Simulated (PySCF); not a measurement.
# C4H13NSSi: runs on many settings, part 2 of 2

PySCF 2.14.0. Atoms count from 0.

### 4 Shielding tensors: LC-wPBE/pcSseg-1

The job: settings as JSON, then the geometry in Å.

```
{"job": {"kind": "nmr", "xc": "LC-wPBE", "basis": "pcSseg-1", "pop": false, "scf": {"damp": 0.9, "max_cycle": 64}}, "charge": 0, "multiplicity": 1}
C      3.427793     0.204455    -0.353125
S      2.687310     1.475907     0.718072
Si     0.726550     1.592485    -0.144612
N      0.002571     0.065939     0.114622
C     -1.324721    -0.280523    -0.349599
C     -1.399421    -1.783238    -0.610701
C     -2.399169     0.157060     0.645574
H      3.517643     0.593697    -1.362456
H      2.809973    -0.687348    -0.344889
H      4.410494    -0.016222     0.049898
H      0.150878     2.772510     0.494323
H      0.851415     1.764981    -1.589807
H      0.243820    -0.440943     0.956403
H     -1.475778     0.257640    -1.290809
H     -2.368805    -2.047508    -1.024571
H     -0.626415    -2.080821    -1.314739
H     -1.254234    -2.334797     0.316449
H     -2.262320    -0.354154     1.596380
H     -2.332969     1.228737     0.816045
H     -3.389763    -0.077177     0.264809
```

Level: GIAO LC-wPBE/pcSseg-1 NMR shielding, non-relativistic, gas phase.

Log:

```text
damping 0.90 in the first 6 cycles
final grid: 149336 points
cycle   1  E = -902.2977359512  dE =  8.010e-01  |g| = 4.256e-01  |ddm| = 3.766e+00
cycle   2  E = -902.3120639813  dE = -1.433e-02  |g| = 3.562e-01  |ddm| = 7.190e-02
cycle   3  E = -902.3219569469  dE = -9.893e-03  |g| = 3.016e-01  |ddm| = 5.993e-02
cycle   4  E = -902.3289591269  dE = -7.002e-03  |g| = 2.582e-01  |ddm| = 5.061e-02
cycle   5  E = -902.3340324170  dE = -5.073e-03  |g| = 2.232e-01  |ddm| = 4.326e-02
cycle   6  E = -902.3486926671  dE = -1.466e-02  |g| = 1.218e-01  |ddm| = 3.550e-01
cycle   7  E = -902.3501557865  dE = -1.463e-03  |g| = 9.995e-02  |ddm| = 1.647e-01
cycle   8  E = -902.3519811238  dE = -1.825e-03  |g| = 1.063e-02  |ddm| = 6.869e-02
cycle   9  E = -902.3520129662  dE = -3.184e-05  |g| = 5.023e-03  |ddm| = 1.683e-02
cycle  10  E = -902.3520196208  dE = -6.655e-06  |g| = 7.819e-04  |ddm| = 8.177e-03
cycle  11  E = -902.3520203832  dE = -7.624e-07  |g| = 2.682e-04  |ddm| = 1.845e-03
cycle  12  E = -902.3520204165  dE = -3.336e-08  |g| = 9.133e-05  |ddm| = 6.511e-04
cycle  13  E = -902.3520204216  dE = -5.027e-09  |g| = 1.851e-05  |ddm| = 2.919e-04
cycle  14  E = -902.3520204218  dE = -2.053e-10  |g| = 6.695e-06  |ddm| = 5.190e-05
converged SCF energy = -902.3520204218

GIAO shielding tensors (ppm)
atom      isotropic    diamagn.    paramagn.     s11        s22        s33       span
  0 C      178.981     251.274     -72.293    168.143    174.378    194.421     26.278
  1 S      708.339    1059.049    -350.710    621.540    667.692    835.785    214.245
  2 Si     379.147     880.960    -501.813    334.551    372.088    430.801     96.250
  3 N      218.443     327.562    -109.119    171.327    217.467    266.535     95.208
  4 C      147.564     240.186     -92.622    127.831    147.716    167.145     39.314
  5 C      162.781     246.314     -83.532    143.553    154.636    190.154     46.601
  6 C      162.335     247.306     -84.971    144.474    153.690    188.843     44.369
  7 H       29.830      29.973      -0.143     24.528     27.234     37.728     13.200
  8 H       29.625      33.013      -3.387     22.692     29.987     36.197     13.505
  9 H       29.890      28.654       1.236     23.936     26.916     38.820     14.884
 10 H       26.796      29.907      -3.111     22.088     25.787     32.512     10.425
 11 H       26.918      31.136      -4.218     23.208     25.685     31.861      8.653
 12 H       31.940      37.082      -5.142     23.605     33.291     38.923     15.319
 13 H       29.174      32.305      -3.131     25.568     28.595     33.360      7.792
 14 H       30.659      29.347       1.313     26.053     27.961     37.964     11.911
 15 H       30.310      30.361      -0.051     25.950     28.664     36.316     10.365
 16 H       30.895      30.656       0.239     28.021     29.006     35.657      7.636
 17 H       30.904      30.473       0.431     28.105     29.010     35.596      7.491
 18 H       30.315      30.369      -0.055     25.735     29.321     35.888     10.153
 19 H       30.674      29.244       1.430     26.160     27.872     37.991     11.832
```

It took 52 s on 1 thread of Arm Neoverse V2, shared host; peak memory 0.97 GiB.

Despite heavy damping, the SCF converged in 14 cycles.

In short: σ C4 147.6, C5 162.6, C0 179.0, S1 708, H10 26.86, H13 29.17 ppm (means over like atoms).

### 5 Shielding tensors: BLYP/pcSseg-1

Same as in step 4 but for these lines:

```diff
@@ -1,4 +1,4 @@
-{"job": {"kind": "nmr", "xc": "LC-wPBE", "basis": "pcSseg-1", "pop": false, "scf": {"damp": 0.9, "max_cycle": 64}}, "charge": 0, "multiplicity": 1}
+{"job": {"kind": "nmr", "xc": "BLYP", "basis": "pcSseg-1", "pop": true, "scf": {"max_cycle": 90}}, "charge": 0, "multiplicity": 1}
 C      3.427793     0.204455    -0.353125
-S      2.687310     1.475907     0.718072
+S      2.465165     1.857343     1.039431
 Si     0.726550     1.592485    -0.144612
```

Method: GIAO BLYP/pcSseg-1 NMR shielding, non-relativistic, gas phase.

Log:

```text
final grid: 149336 points
cycle   1  E = -902.3762815936  dE =  2.047e-01  |g| = 7.067e-01  |ddm| = 3.875e+00
cycle   2  E = -902.1297558624  dE =  2.465e-01  |g| = 1.219e+00  |ddm| = 2.237e+00
cycle   3  E = -902.4925949735  dE = -3.628e-01  |g| = 2.143e-01  |ddm| = 1.793e+00
cycle   4  E = -902.5033810678  dE = -1.079e-02  |g| = 5.735e-02  |ddm| = 2.889e-01
cycle   5  E = -902.5040652481  dE = -6.842e-04  |g| = 1.764e-02  |ddm| = 6.876e-02
cycle   6  E = -902.5041249580  dE = -5.971e-05  |g| = 8.937e-03  |ddm| = 2.489e-02
cycle   7  E = -902.5041373345  dE = -1.238e-05  |g| = 5.759e-03  |ddm| = 1.318e-02
cycle   8  E = -902.5041485202  dE = -1.119e-05  |g| = 8.738e-04  |ddm| = 6.691e-03
cycle   9  E = -902.5041487144  dE = -1.942e-07  |g| = 2.193e-04  |ddm| = 9.322e-04
cycle  10  E = -902.5041487253  dE = -1.089e-08  |g| = 4.702e-05  |ddm| = 2.383e-04
cycle  11  E = -902.5041487258  dE = -4.557e-10  |g| = 2.419e-05  |ddm| = 8.859e-05
converged SCF energy = -902.5041487258

GIAO shielding tensors (ppm)
atom      isotropic    diamagn.    paramagn.     s11        s22        s33       span
  0 C      106.754     245.937    -139.183     56.363     83.403    180.496    124.133
  1 S      216.206    1058.506    -842.301   -419.140    351.585    716.172   1135.311
  2 Si     358.745     881.933    -523.188    274.903    368.394    432.937    158.034
  3 N      182.627     326.263    -143.636    138.322    182.629    226.929     88.607
  4 C      127.164     241.644    -114.480    105.428    130.962    145.103     39.675
  5 C      147.522     245.871     -98.350    127.050    136.769    178.746     51.696
  6 C      147.544     246.455     -98.911    129.058    136.293    177.280     48.222
  7 H       28.905      29.588      -0.683     25.612     27.099     34.006      8.394
  8 H       27.766      32.737      -4.971     23.167     27.900     32.231      9.063
  9 H       28.375      27.799       0.576     24.720     26.161     34.243      9.523
 10 H       25.730      30.480      -4.750     20.724     25.172     31.292     10.568
 11 H       26.540      31.569      -5.030     22.996     24.978     31.646      8.650
 12 H       31.592      37.803      -6.211     24.609     33.379     36.789     12.180
 13 H       28.798      32.494      -3.695     25.899     28.492     32.004      6.105
 14 H       30.500      29.160       1.340     26.416     28.115     36.969     10.553
 15 H       30.368      31.110      -0.742     26.823     28.693     35.587      8.763
 16 H       30.971      31.303      -0.332     28.778     29.233     34.902      6.124
 17 H       31.029      31.029      -0.000     28.918     29.239     34.928      6.011
 18 H       30.170      30.741      -0.571     26.204     29.280     35.026      8.821
 19 H       30.492      29.013       1.479     26.455     27.988     37.032     10.578
```

Wall time 38 s (1 thread of Arm Neoverse V2, shared host); peak memory 0.82 GiB.

It converged, yet the result is unsound: one atom of the first bond was moved so that the bond is 1.3 times as long. Its HOMO lies at -5.34 eV, against -6.75 eV in step 2 (mPW1PW91/pcSseg-1), a different level, so the two don't compare directly.

### 6 Shielding tensors: KT3/def2-SVPD in tetrahydrofuran

Same as in step 5 but for these lines:

```diff
@@ -1,4 +1,4 @@
-{"job": {"kind": "nmr", "xc": "BLYP", "basis": "pcSseg-1", "pop": true, "scf": {"max_cycle": 90}}, "charge": 0, "multiplicity": 1}
+{"job": {"kind": "nmr", "xc": "KT3", "basis": "def2-SVPD", "solvent": "tetrahydrofuran", "pop": true, "scf": {"guess": "huckel"}}, "charge": 0, "multiplicity": 1}
 C      3.427793     0.204455    -0.353125
-S      2.465165     1.857343     1.039431
+S      2.687310     1.475907     0.718072
 Si     0.726550     1.592485    -0.144612
```

With the program's defaults for keys left out, this is: GIAO KT3/def2-SVPD NMR shielding, non-relativistic, IEF-PCM tetrahydrofuran.

Log:

```text
final grid: 149336 points
cycle   1  E = -907.1070374014  dE =  6.145e-01  |g| = 3.742e+00  |ddm| = 1.316e+01
cycle   2  E = -897.4762777435  dE =  9.631e+00  |g| = 5.209e+00  |ddm| = 3.070e+01
cycle   3  E = -910.2710621405  dE = -1.279e+01  |g| = 1.512e+00  |ddm| = 3.030e+01
cycle   4  E = -910.7008156478  dE = -4.298e-01  |g| = 8.951e-01  |ddm| = 3.596e+00
cycle   5  E = -910.8936603082  dE = -1.928e-01  |g| = 2.446e-01  |ddm| = 1.621e+00
cycle   6  E = -910.9061910380  dE = -1.253e-02  |g| = 1.226e-01  |ddm| = 5.801e-01
cycle   7  E = -910.9096221365  dE = -3.431e-03  |g| = 2.658e-02  |ddm| = 2.013e-01
cycle   8  E = -910.9098311852  dE = -2.090e-04  |g| = 7.236e-03  |ddm| = 7.966e-02
cycle   9  E = -910.9098457402  dE = -1.455e-05  |g| = 2.835e-03  |ddm| = 1.857e-02
cycle  10  E = -910.9098479774  dE = -2.237e-06  |g| = 6.065e-04  |ddm| = 5.593e-03
cycle  11  E = -910.9098480777  dE = -1.003e-07  |g| = 1.948e-04  |ddm| = 1.507e-03
cycle  12  E = -910.9098480890  dE = -1.131e-08  |g| = 3.149e-05  |ddm| = 4.475e-04
cycle  13  E = -910.9098480893  dE = -3.063e-10  |g| = 6.385e-06  |ddm| = 1.039e-04
converged SCF energy = -910.9098480893

GIAO shielding tensors (ppm)
atom      isotropic    diamagn.    paramagn.     s11        s22        s33       span
  0 C      177.180     249.312     -72.132    165.158    171.087    195.294     30.136
  1 S      710.479    1067.367    -356.888    641.680    676.443    813.313    171.633
  2 Si     436.175     890.534    -454.360    393.464    434.344    480.717     87.253
  3 N      213.391     300.296     -86.905    169.114    212.461    258.596     89.482
  4 C      145.890     275.415    -129.525    126.597    147.198    163.873     37.276
  5 C      167.672     257.583     -89.911    150.517    159.913    192.586     42.069
  6 C      167.294     256.281     -88.987    151.810    158.656    191.417     39.607
  7 H       29.561      29.920      -0.359     24.493     26.983     37.207     12.714
  8 H       29.236      38.327      -9.091     22.658     29.576     35.474     12.816
  9 H       29.727      24.215       5.513     24.355     27.139     37.689     13.334
 10 H       26.294      33.624      -7.330     21.771     25.234     31.876     10.105
 11 H       26.589      36.116      -9.528     23.010     25.406     31.350      8.340
 12 H       31.586      48.726     -17.140     24.223     32.842     37.694     13.470
 13 H       28.824      43.528     -14.705     25.677     28.352     32.442      6.765
 14 H       30.617      20.897       9.720     26.349     28.251     37.251     10.902
 15 H       30.619      33.680      -3.061     26.851     29.034     35.971      9.120
 16 H       31.065      31.404      -0.340     28.724     29.249     35.221      6.497
 17 H       31.149      31.033       0.116     28.954     29.264     35.229      6.276
 18 H       30.448      32.134      -1.686     26.362     29.503     35.479      9.117
 19 H       30.575      20.085      10.490     26.309     28.163     37.253     10.944
```

Run time: 41 s. Hardware: 1 thread of Arm Neoverse V2, shared host; peak memory 1 GiB.

In short: σ C4 145.9, C5 167.5, C0 177.2, S1 710, H10 26.44, H13 28.82 ppm (means over like atoms).

### 7 Side by side: NMR shifts

Isotropic shieldings (ppm) of some atoms, chosen among heavy atoms and hydrogens apart, means over like atoms, with basis size and wall time:

```
                             run     C4     C5    H10    H12   S1    Si2     N3  functions  time
               mPW1PW91/pcSseg-1  139.3  156.9  26.64  31.93  681  374.2  207.0        198  52 s
                LC-wPBE/pcSseg-1  147.6  162.6  26.86  31.94  708  379.1  218.4        198  52 s
KT3/def2-SVPD in tetrahydrofuran  145.9  167.5  26.44  31.59  710  436.2  213.4        255  41 s
```

### 8 Results

What follows sums up all 2 parts.

| quantity | value |
| --- | --- |
| ¹³C shifts against TMS (mPW1PW91/pcSseg-1, means over atoms taken as alike) | 46.8, 29.2, 14.7 ppm |
| ¹H shifts against TMS (mPW1PW91/pcSseg-1, means over atoms taken as alike) | 5.13, 2.74, 2.14, 1.16, -0.17 ppm |
| ²⁹Si shifts against TMS (mPW1PW91/pcSseg-1) | -26.3 ppm |
| ¹⁵N shifts against NH3 (mPW1PW91/pcSseg-1) | 59.3 ppm |
| shieldings of S (mPW1PW91/pcSseg-1) | S1 680.8 ppm |
| potential on the surface of density 0.002 e/bohr³, 1st and 99th percentile | -1.15 V and 1.29 V |
| lowest singlet (PBE/def2-SVPD) | 5.13 eV (242 nm), f = 0.006 |
| brightest single state of those computed | state 6, 5.59 eV, f = 0.013 |
| lowest triplet | 4.93 eV |
| range of the shielding of Si2 | 374.2 to 436.2 ppm |
| property runs in this session | 5, of which 0 failed and 1 gave unsound results |

In words: Single values in the summary come from the first sound run of each kind (mPW1PW91/pcSseg-1; PBE/def2-SVPD), which need not be the best level. C4 (sp3 CH bonded to N) lies farthest downfield among carbon, at 46.8 ppm; pulled downfield by the heteroatom. At mPW1PW91/pcSseg-1: The largest span, 200 ppm, is at S1, where the paramagnetic term is -378 ppm. The first singlet state (HOMO→LUMO 0.90, HOMO−1→LUMO 0.09) lies at 5.13 eV and is weak; of the 6 states computed, the strongest absorption comes from state 6 at 5.59 eV (the last computed, so partners may be missing). The lowest triplet lies 0.20 eV below the lowest singlet (triplets in Tamm-Dancoff, singlets in full TDDFT). At PBE/def2-SVPD, states above −ε(HOMO) (5.52 eV) lie where TDDFT describes them poorly and they hang on the basis; the brightest is among them. In ppm, Si2 moves most: its shielding spreads over 62.0 ppm, from 374.2 (mPW1PW91/pcSseg-1) to 436.2 (KT3/def2-SVPD in tetrahydrofuran).
